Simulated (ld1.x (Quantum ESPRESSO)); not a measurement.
**Zn: generating and testing a PAW potential**

Aim: build the potential from the settings below, then test how well it stands in for the atom: other configurations, scattering, ghost states and the plane-wave cutoff that it needs.

Method: ld1.x (Quantum ESPRESSO) 7.5, PBE, scalar-relativistic.

**1. Settings**

Typed settings, in words:

| Quantity | Value |
| --- | --- |
| element | zinc (Zn, Z = 30) |
| type | PAW |
| frozen core | [Ar] |
| valence charge | 12 |
| reference configuration | 3d10 4s2 4p0 |
| partial waves | 4s (bound): rcut 1.50, rcutus 1.70 bohr; 4s channel at 2.7 Ry: rcut 1.50, rcutus 1.70 bohr; 4p (bound, empty): rcut 2.35, rcutus 2.50 bohr; 4p channel at 0.95 Ry: rcut 2.35, rcutus 2.50 bohr; 3d (bound): rcut 0.75, rcutus 0.95 bohr; 3d channel at -0.2 Ry: rcut 0.75, rcutus 0.95 bohr |
| local potential | all-electron potential smoothed inside 0.85 bohr (lloc = -1) |
| core correction | a·sin(br)/r model core inside 0.60 bohr |
| augmentation charge | PSQ, inside the norm-conserving radii |

The nodes and maxima of the atom's own shells, from an earlier all-electron run, set the scale for the radii.

All-electron outer shells of the reference configuration (PBE, scalar-relativistic, ld1.x):

```csv
shell,level (eV),outermost node (bohr),outermost maximum (bohr)
3s,-129.23,0.28,0.59
3p,-83.40,0.25,0.59
3d,-10.14,–,0.57
4s,-5.98,0.85,2.09
4p,-1.12,0.92,3.08
```

**2. The generation run**

Zn.in reads:

```
 &input
   title='Zn', zed=30., rel=1, dft='PBE', iswitch=3,
   config='[Ar] 3d10 4s2 4p0',
   nld=3, rlderiv=2.70, eminld=-3.0, emaxld=5.0, deld=0.02
 /
 &inputp
   pseudotype=3, lpaw=.true., tm=.true., lloc=-1, rcloc=0.85,
   nlcc=.true., rcore=0.60,
   which_augfun='PSQ', rmatch_augfun_nc=.true.,
   file_pseudopw='Zn.UPF', file_wfcaegen='ae.wfc', file_wfcncgen='nc.wfc', file_beta='beta', file_chi='chi', file_wfcusgen='us.wfc'
 /
6
4S  1  0   2.00   0.00  1.50  1.70  0.0
4S  1  0   0.00   2.70  1.50  1.70  0.0
4P  2  1   0.00   0.00  2.35  2.50  0.0
4P  2  1   0.00   0.95  2.35  2.50  0.0
3D  3  2  10.00   0.00  0.75  0.95  0.0
3D  3  2   0.00  -0.20  0.75  0.95  0.0
 &test
   configts(1)='3d10 4s2 4p0'
 /
```

Started as:

```console
ld1.x < Zn.in > Zn.out
```

What the program wrote to Zn.out (without the banner and most projector matrices):

```text
     Program LD1 v.7.5
     --------------------------- All-electron run ----------------------------

     Zn
     scalar relativistic calculation

     atomic number is 30.00
     dft =PBE   lsd =0 sic =0 latt =0  beta=0.20 tr2=1.0E-14
     Exchange-correlation= PBE
                           (   1   4   3   4   0   0   0)
     mesh =1201 r(mesh) =  99.36527 a.u. xmin = -7.00 dx = 0.01250
     1 Ry =  13.60569312 eV, c = 137.03599908

     n l     nl                  e(Ry)          e(Ha)          e(eV)
     1 0     1S 1( 2.00)      -700.1289      -350.0645     -9525.7391
     2 0     2S 1( 2.00)       -85.1358       -42.5679     -1158.3320
     2 1     2P 1( 6.00)       -73.7947       -36.8974     -1004.0284
     3 0     3S 1( 2.00)        -9.4984        -4.7492      -129.2320
     3 1     3P 1( 6.00)        -6.1299        -3.0650       -83.4022
     3 2     3D 1(10.00)        -0.7453        -0.3726       -10.1401
     4 0     4S 1( 2.00)        -0.4394        -0.2197        -5.9784
     4 1     4P 1( 0.00)        -0.0820        -0.0410        -1.1157

     final scf error:  2.0E-15 reached in  27 iterations

     Etot =   -3592.040867 Ry,   -1796.020433 Ha,  -48872.205716 eV

     Ekin =    3649.231452 Ry,    1824.615726 Ha,   49650.323265 eV
     Encl =   -8655.752198 Ry,   -4327.876099 Ha, -117767.508157 eV
     Eh   =    1557.506062 Ry,     778.753031 Ha,   21190.949512 eV
     Exc  =    -143.026182 Ry,     -71.513091 Ha,   -1945.970336 eV

     normalization and overlap integrals

     s(1S/1S) =  1.000000  <r> =   0.0503  <r2> =    0.0034  r(max) =   0.0329
     s(2S/2S) =  1.000000  <r> =   0.2262  <r2> =    0.0604  r(max) =   0.1894
     s(2P/2P) =  1.000000  <r> =   0.1983  <r2> =    0.0482  r(max) =   0.1513
     s(3S/3S) =  1.000000  <r> =   0.6810  <r2> =    0.5360  r(max) =   0.5908
     s(3P/3P) =  1.000000  <r> =   0.7133  <r2> =    0.6015  r(max) =   0.5908
     s(3D/3D) =  1.000000  <r> =   0.9115  <r2> =    1.1324  r(max) =   0.5691
     s(4S/4S) =  1.000000  <r> =   2.6547  <r2> =    8.2934  r(max) =   2.0882
     s(4P/4P) =  1.000000  <r> =   4.3426  <r2> =   23.2889  r(max) =   3.0765

     ------------------------ End of All-electron run ------------------------

     --------------------- Generating PAW atomic setup --------------------

      Generating local potential from pseudized AE potential:
      Matching radius rcloc =   0.8500

      Local pseudo, rcloc= 0.860 Estimated cut-off energy=    33.70 Ry

      Computing core charge for nlcc:

       r > 0.61 : true rho core
       r < 0.61 : rho core = a sin(br)/r    a=  26.59  b=   3.52

      Integrated core pseudo-charge :   9.11
      Wfc-us  4S rcutus= 1.688  Estimated cut-off energy=    14.57 Ry
      Wfc-us  4S rcutus= 1.688  Estimated cut-off energy=    19.20 Ry
      Wfc-us  4P rcutus= 2.519  Estimated cut-off energy=    11.52 Ry
      Wfc-us  4P rcutus= 2.519  Estimated cut-off energy=    13.63 Ry
      Wfc-us  3D rcutus= 0.950  Estimated cut-off energy=   126.80 Ry
      Wfc-us  3D rcutus= 0.950  Estimated cut-off energy=   129.31 Ry

     Required augmentation: PSQ   radius:    2.500000

     Q pseudized with Bessel functions
     Expected ecutrho=     729.4982 due to l1=  2   l2=  2

     Estimated PAW energy = -243.755168 Ryd

     The PAW screened D coefficients
     0.49996     0.82153     0.00000     0.00000     0.00000     0.00000
     0.82153     1.35685     0.00000     0.00000     0.00000     0.00000
     0.00000     0.00000     0.17240     0.26155     0.00000     0.00000
     0.00000     0.00000     0.26155     0.40261     0.00000     0.00000
     0.00000     0.00000     0.00000     0.00000    -2.41218    -1.50688
     0.00000     0.00000     0.00000     0.00000    -1.50688    -0.93959

     The PAW descreened D coefficients (US)
     1.08037     1.29090     0.00000     0.00000     0.00000     0.00000
     1.29090     1.51372     0.00000     0.00000     0.00000     0.00000
     0.00000     0.00000     0.15717     0.07860     0.00000     0.00000
     0.00000     0.00000     0.07860    -0.02869     0.00000     0.00000
     0.00000     0.00000     0.00000     0.00000     4.36596     2.92044
     0.00000     0.00000     0.00000     0.00000     2.92044     1.94864

     ------------------- End of pseudopotential generation -------------------

     [... the all-electron block is printed once more ...]


     Computing logarithmic derivative in   2.69817
     Computing logarithmic derivative in   2.69817
     Computing the partial wave expansion
     R is outside the sphere for l=    0 j= 0.00
     R is outside the sphere for l=    0 j= 0.00
     R is outside the sphere for l=    1 j= 0.00
     R is outside the sphere for l=    1 j= 0.00
     R is outside the sphere for l=    2 j= 0.00
     R is outside the sphere for l=    2 j= 0.00

     ---------------------- Testing the pseudopotential ----------------------

     Zn
     scalar relativistic calculation

     atomic number is 30.00   valence charge is 12.00
     dft = SLA  PW   PBX  PBC   lsd =0 sic =0 latt =0  beta=0.20 tr2=1.0E-14
     mesh =1201 r(mesh) =  99.36527 xmin = -7.00 dx = 0.01250

     n l     nl             e AE (Ry)        e PS (Ry)    De AE-PS (Ry)
     3 2     3D   1(10.00)       -0.74529       -0.74531        0.00002
     1 0     4S   1( 2.00)       -0.43941       -0.43941        0.00000
     2 1     4P   1( 0.00)       -0.08200       -0.08200        0.00000

     eps = 6.3E-17  iter =  6

     Etot =   -3592.040867 Ry,   -1796.020433 Ha,  -48872.205716 eV
     Etotps =  -243.755279 Ry,    -121.877639 Ha,   -3316.459518 eV

     Ekin =     226.464185 Ry,     113.232093 Ha,    3081.202208 eV
     Encl =    -450.136291 Ry,    -225.068146 Ha,   -6124.416244 eV
     Ehrt =     122.942976 Ry,      61.471488 Ha,    1672.724409 eV
     Ecxc =    -143.026149 Ry,     -71.513074 Ha,   -1945.969892 eV
     (Ecc =     -19.541159 Ry,      -9.770579 Ha,    -265.871011 eV)

     ---------------------- End of pseudopotential test ----------------------
```

Wall time 2.3 s (1 thread of Neoverse-N1, shared host). This counts the later configuration tests of the new file too.

Partial waves on a coarse radial grid (AE all-electron, PS pseudo):

```tsv
r (bohr)	3d AE	3d PS
0.125	0.1943	0.0252
0.250	0.6064	0.1732
0.375	0.8988	0.4534
0.500	1.0225	0.7527
0.625	1.0276	0.9362
0.750	0.9700	0.9599
0.875	0.8865	0.8869
1.000	0.7963	0.7963
1.125	0.7088	0.7088
1.250	0.6279	0.6279
1.375	0.5551	0.5551
1.500	0.4905	0.4905
1.625	0.4334	0.4334
1.750	0.3832	0.3832
1.875	0.3391	0.3391
2.000	0.3004	0.3004
2.125	0.2663	0.2663
2.250	0.2363	0.2363
2.375	0.2098	0.2098
2.500	0.1865	0.1865
2.625	0.1658	0.1658
2.750	0.1475	0.1475
2.875	0.1313	0.1313
3.000	0.1169	0.1169
3.125	0.1041	0.1041
3.250	0.0927	0.0927
```

**3. Configuration tests**

Zn.test.in reads:

```
 &input
   title='Zn', zed=30., rel=1, dft='PBE', iswitch=2,
   config='[Ar] 3d10 4s2 4p0'
 /
 &test
   file_pseudo='Zn.UPF', nconf=8,
   configts(1)='3d10 4s2 4p0',
   configts(2)='3d10 4s1 4p0',
   configts(3)='3d10 4s0 4p0',
   configts(4)='3d9 4s0 4p0',
   configts(5)='3d8 4s0 4p0',
   configts(6)='3d10 4s0 4p1',
   configts(7)='3d10 4s0 4p2',
   configts(8)='3d9 4s2 4p0'
 /
```

Started as:

```console
ld1.x < Zn.test.in > Zn.test.out
```

Zn.test.out, the pseudopotential blocks, each with the warnings that came before it:

```text
     ---------------------- Testing the pseudopotential ----------------------

     Zn
     scalar relativistic calculation

     atomic number is 30.00   valence charge is 12.00
     dft =SLA  PW   PBX  PBC   lsd =0 sic =0 latt =0  beta=0.20 tr2=1.0E-14
     mesh =1201 r(mesh) =  99.36527 xmin = -7.00 dx = 0.01250

     n l     nl             e AE (Ry)        e PS (Ry)    De AE-PS (Ry)
     3 2     3D   1(10.00)       -0.74529       -0.74531        0.00002
     1 0     4S   1( 2.00)       -0.43941       -0.43941        0.00000
     2 1     4P   1( 0.00)       -0.08200       -0.08200        0.00000

     eps = 6.4E-17  iter =  6

     Etot =   -3592.040867 Ry,   -1796.020433 Ha,  -48872.205716 eV
     Etotps =  -243.755279 Ry,    -121.877639 Ha,   -3316.459518 eV

     Ekin =     226.464185 Ry,     113.232093 Ha,    3081.202208 eV
     Encl =    -450.136291 Ry,    -225.068146 Ha,   -6124.416244 eV
     Ehrt =     122.942976 Ry,      61.471488 Ha,    1672.724409 eV
     Ecxc =    -143.026149 Ry,     -71.513074 Ha,   -1945.969892 eV
     (Ecc =     -19.541159 Ry,      -9.770579 Ha,    -265.871011 eV)

     ---------------------- End of pseudopotential test ----------------------

     ---------------------- Testing the pseudopotential ----------------------

     Zn
     [...]
     n l     nl             e AE (Ry)        e PS (Ry)    De AE-PS (Ry)
     3 2     3D   1(10.00)       -1.45234       -1.45135       -0.00099
     1 0     4S   1( 1.00)       -1.02881       -1.02904        0.00024
     2 1     4P   1( 0.00)       -0.57164       -0.57180        0.00016

     eps = 1.6E-15  iter = 10

     Etot =   -3591.314101 Ry,   -1795.657050 Ha,  -48862.317563 eV
     Etotps =  -243.028320 Ry,    -121.514160 Ha,   -3306.568744 eV
     dEtot_ae =       0.726766 Ry
     dEtot_ps =       0.726959 Ry,   Delta E=      -0.000193 Ry

     [...]
     ---------------------- End of pseudopotential test ----------------------

     ---------------------- Testing the pseudopotential ----------------------

     Zn
     [...]
     n l     nl             e AE (Ry)        e PS (Ry)    De AE-PS (Ry)
     3 2     3D   1(10.00)       -2.26787       -2.26620       -0.00167
     1 0     4S   1( 0.00)       -1.69262       -1.69325        0.00063
     2 1     4P   1( 0.00)       -1.15083       -1.15127        0.00044

     eps = 2.7E-15  iter =  9

     Etot =   -3589.958585 Ry,   -1794.979293 Ha,  -48843.874834 eV
     Etotps =  -241.672234 Ry,    -120.836117 Ha,   -3288.118257 eV
     dEtot_ae =       2.082281 Ry
     dEtot_ps =       2.083044 Ry,   Delta E=      -0.000763 Ry

     [...]
     ---------------------- End of pseudopotential test ----------------------

     Warning: n=2, l=1 expected 0 nodes, found 1
     ---------------------- Testing the pseudopotential ----------------------

     Zn
     [...]
     n l     nl             e AE (Ry)        e PS (Ry)    De AE-PS (Ry)
     3 2     3D   1( 9.00)       -3.72772       -3.75680        0.02908  !
     1 0     4S   1( 0.00)       -2.61361       -2.61721        0.00360
     2 1     4P   1( 0.00)       -1.95828       -1.95828        0.00000

     eps = 3.2E-15  iter =  7

     Etot =   -3586.979404 Ry,   -1793.489702 Ha,  -48803.341013 eV
     Etotps =  -238.681795 Ry,    -119.340898 Ha,   -3247.431260 eV
     dEtot_ae =       5.061462 Ry
     dEtot_ps =       5.073483 Ry,   Delta E=      -0.012021 Ry

     [...]
     ---------------------- End of pseudopotential test ----------------------

     ---------------------- Testing the pseudopotential ----------------------

     Zn
     [...]
     n l     nl             e AE (Ry)        e PS (Ry)    De AE-PS (Ry)
     3 2     3D   1( 8.00)       -5.39104       -5.48620        0.09515  !
     1 0     4S   1( 0.00)       -3.64200       -3.65829        0.01629  !
     2 1     4P   1( 0.00)       -2.88474       -2.88474        0.00000

     eps = 2.5E-16  iter =  9

     Etot =   -3582.436132 Ry,   -1791.218066 Ha,  -48741.526649 eV
     Etotps =  -234.079368 Ry,    -117.039684 Ha,   -3184.812051 eV
     dEtot_ae =       9.604734 Ry
     dEtot_ps =       9.675910 Ry,   Delta E=      -0.071176 Ry

     [...]
     ---------------------- End of pseudopotential test ----------------------

     ---------------------- Testing the pseudopotential ----------------------

     Zn
     [...]
     n l     nl             e AE (Ry)        e PS (Ry)    De AE-PS (Ry)
     3 2     3D   1(10.00)       -1.58374       -1.58243       -0.00131
     1 0     4S   1( 0.00)       -1.11084       -1.11120        0.00036
     2 1     4P   1( 1.00)       -0.63824       -0.63854        0.00030

     eps = 1.4E-15  iter = 15

     Etot =   -3590.849298 Ry,   -1795.424649 Ha,  -48855.993599 eV
     Etotps =  -242.563410 Ry,    -121.281705 Ha,   -3300.243323 eV
     dEtot_ae =       1.191569 Ry
     dEtot_ps =       1.191868 Ry,   Delta E=      -0.000300 Ry

     [...]
     ---------------------- End of pseudopotential test ----------------------

     ---------------------- Testing the pseudopotential ----------------------

     Zn
     [...]
     n l     nl             e AE (Ry)        e PS (Ry)    De AE-PS (Ry)
     3 2     3D   1(10.00)       -1.04121       -1.04048       -0.00073
     1 0     4S   1( 0.00)       -0.62419       -0.62429        0.00010
     2 1     4P   1( 2.00)       -0.21038       -0.21053        0.00016

     eps = 9.6E-15  iter = 19

     Etot =   -3591.264871 Ry,   -1795.632436 Ha,  -48861.647761 eV
     Etotps =  -242.979247 Ry,    -121.489624 Ha,   -3305.901074 eV
     dEtot_ae =       0.775995 Ry
     dEtot_ps =       0.776031 Ry,   Delta E=      -0.000036 Ry

     [...]
     ---------------------- End of pseudopotential test ----------------------

     ---------------------- Testing the pseudopotential ----------------------

     Zn
     [...]
     n l     nl             e AE (Ry)        e PS (Ry)    De AE-PS (Ry)
     3 2     3D   1( 9.00)       -1.93404       -1.95437        0.02034  !
     1 0     4S   1( 2.00)       -1.16804       -1.16821        0.00017
     2 1     4P   1( 0.00)       -0.65977       -0.65977        0.00000

     eps = 9.2E-15  iter = 10

     Etot =   -3590.725187 Ry,   -1795.362593 Ha,  -48854.304978 eV
     Etotps =  -242.431204 Ry,    -121.215602 Ha,   -3298.444564 eV
     dEtot_ae =       1.315680 Ry
     dEtot_ps =       1.324075 Ry,   Delta E=      -0.008395 Ry

     [...]
     ---------------------- End of pseudopotential test ----------------------
```

Energies count from the reference configuration 3d10 4s2 4p0; the error is all-electron less pseudo. A star marks tests that logged a warning.

```tsv
valence configuration	charge	ΔE all-electron (eV)	error AE − PS (meV)
3d10 4s1 4p0	+1	9.888	-2.6
3d10 4s0 4p0	+2	28.331	-10
3d9 4s0 4p0 *	+3	68.865	-164
3d8 4s0 4p0	+4	130.679	-968
3d10 4s0 4p1	+1	16.212	-4.1
3d10 4s0 4p2	0	10.558	-0.5
3d9 4s2 4p0	+1	17.901	-114
```

**4. Does it scatter like the atom?**

Taken from the files of the generation run. The phase is arctan(r·u′/u) with u = r·R, unwrapped, with energies in Ry. A pole is an energy at which the radial function vanishes at the test radius. The pseudo phase is shifted by a multiple of π to meet the all-electron one at the reference energy. Levels narrower than the energy grid can be missing from the poles. The last column is the largest difference on the grid between −1 and +1 Ry.

| channel | radius (bohr) | reference (Ry) | poles AE | poles PS | window around the reference with phases within 0.05 rad (Ry) | largest difference near zero (rad) |
| --- | --- | --- | --- | --- | --- | --- |
| s | 2.70 | -0.44 | 0.75 | 0.75 | the whole range | 0.000 |
| p | 2.70 | -0.08 | 1.77 | -1.51, 1.77 | above -1.5 | 0.000 |
| d | 2.70 | -0.75 | -0.69, 3.63 | -0.69, 3.63 | the whole range | 0.000 |

Phases (rad) along the scan:

```tsv
E (Ry)	p AE	p PS	d AE	d PS
-3.00	1.341	4.482	1.366	1.366
-2.52	1.317	4.458	1.348	1.348
-2.04	1.283	4.423	1.325	1.325
-1.56	1.232	4.361	1.290	1.290
-1.08	1.143	1.144	1.204	1.204
-0.60	0.954	0.954	-1.738	-1.738
-0.12	0.362	0.362	-1.915	-1.915
0.36	-0.850	-0.850	-2.054	-2.054
0.84	-1.317	-1.317	-2.337	-2.337
1.32	-1.485	-1.485	-3.135	-3.136
1.80	-1.576	-1.576	-4.080	-4.081
2.28	-1.642	-1.641	-4.430	-4.430
2.76	-1.703	-1.702	-4.578	-4.578
3.24	-1.774	-1.773	-4.662	-4.663
3.72	-1.880	-1.877	-4.722	-4.723
4.20	-2.091	-2.084	-4.774	-4.774
4.68	-2.713	-2.689	-4.826	-4.826
```

**5. Cutoff and ghost test in a Bessel basis**

This step uses the generator's waves and projectors in a separate script. Basis: spherical Bessel functions vanishing at 20 bohr, q² up to the cutoff; potential fixed at the reference.

All-electron valence levels (Ry): 4s -0.4394, 4p -0.0820, 3d -0.7453. The lowest levels of each channel (Ry) by cutoff; the last column sums, over occupied levels, occupation times the distance from the level at 400 Ry. A positive value at high cutoff is not a bound level.

```tsv
cutoff (Ry)	s #1	s #2	p #1	p #2	d #1	f #1	Σ f·Δε (mRy)
8	-0.4491	0.0035	-0.0818	0.0509	0.0655	0.1145	8128.0
15	-3.8746	-0.4391	-0.0820	0.0509	0.0654	0.1145	8108.0
25	-9.4139	-0.4393	-0.0820	0.0509	0.0651	0.1145	8104.7
40	-13.5789	-0.4394	-0.0820	0.0509	0.0575	0.1145	8028.3
55	-15.0806	-0.4394	-0.0820	0.0509	-0.3014	0.1145	4438.9
80	-15.7333	-0.4394	-1.0414	-0.0820	-0.6332	0.1145	1121.4
110	-15.9366	-0.4394	-1.4280	-0.0820	-0.7412	0.1145	41.1
160	-15.9743	-0.4394	-1.5077	-0.0820	-0.7442	0.1145	11.1
180	-15.9758	-0.4394	-1.5106	-0.0820	-0.7449	0.1145	4.4
230	-15.9767	-0.4394	-1.5123	-0.0820	-0.7452	0.1145	1.2
260	-15.9767	-0.4394	-1.5124	-0.0820	-0.7452	0.1145	0.9
350	-15.9767	-0.4394	-1.5124	-0.0820	-0.7453	0.1145	0.1
400	-15.9767	-0.4394	-1.5124	-0.0820	-0.7453	0.1145	0.0
```

The sum stays within 10 mRy from 180 Ry and within 1 mRy from 260 Ry. The sum leaves out empty levels, which can need more. Ghost test: ghost states, bound below the all-electron valence or empty levels of the same l: s at -217.4 eV, p at -20.6 eV.

**6. Outcome**

| quantity | value |
| --- | --- |
| cutoffs for 10 and 1 mRy, occupied levels | 180 Ry and 260 Ry |
| bound ghosts | s at -217.37 eV, p at -20.58 eV |
| largest test error (AE − PS) | -968 meV, for 3d8 4s0 4p0 |
| largest phase difference near zero energy, channels read | 0.000 rad |
| lowest eigenvalue of the overlap (Bessel basis) | 0.345 (p) |
| density cutoff estimated by the generator | 729 Ry |

What this shows: A bound ghost (s, p) makes it unfit for use: electrons can fall into a state that the atom doesn't have. The worst unpolarised test, 3d8 4s0 4p0, is off by 968 meV on 130.7 eV; by total energies transferability rates as poor. That test lies far up in energy; among those under 40 eV, nearer to bonding, the largest error is 114 meV. It counts as very hard, with 180 Ry needed at the looser tolerance. The slowest occupied level is 3d: taken alone it needs 180 Ry to come within 1 mRy, against 15 Ry for 4s. Near zero energy the phases of the channels with partial waves agree within 0.001 rad. The pseudo curves have a pole with no partner nearby in the atom's: p at -1.51 Ry. All of this concerns the isolated atom, not yet a solid.
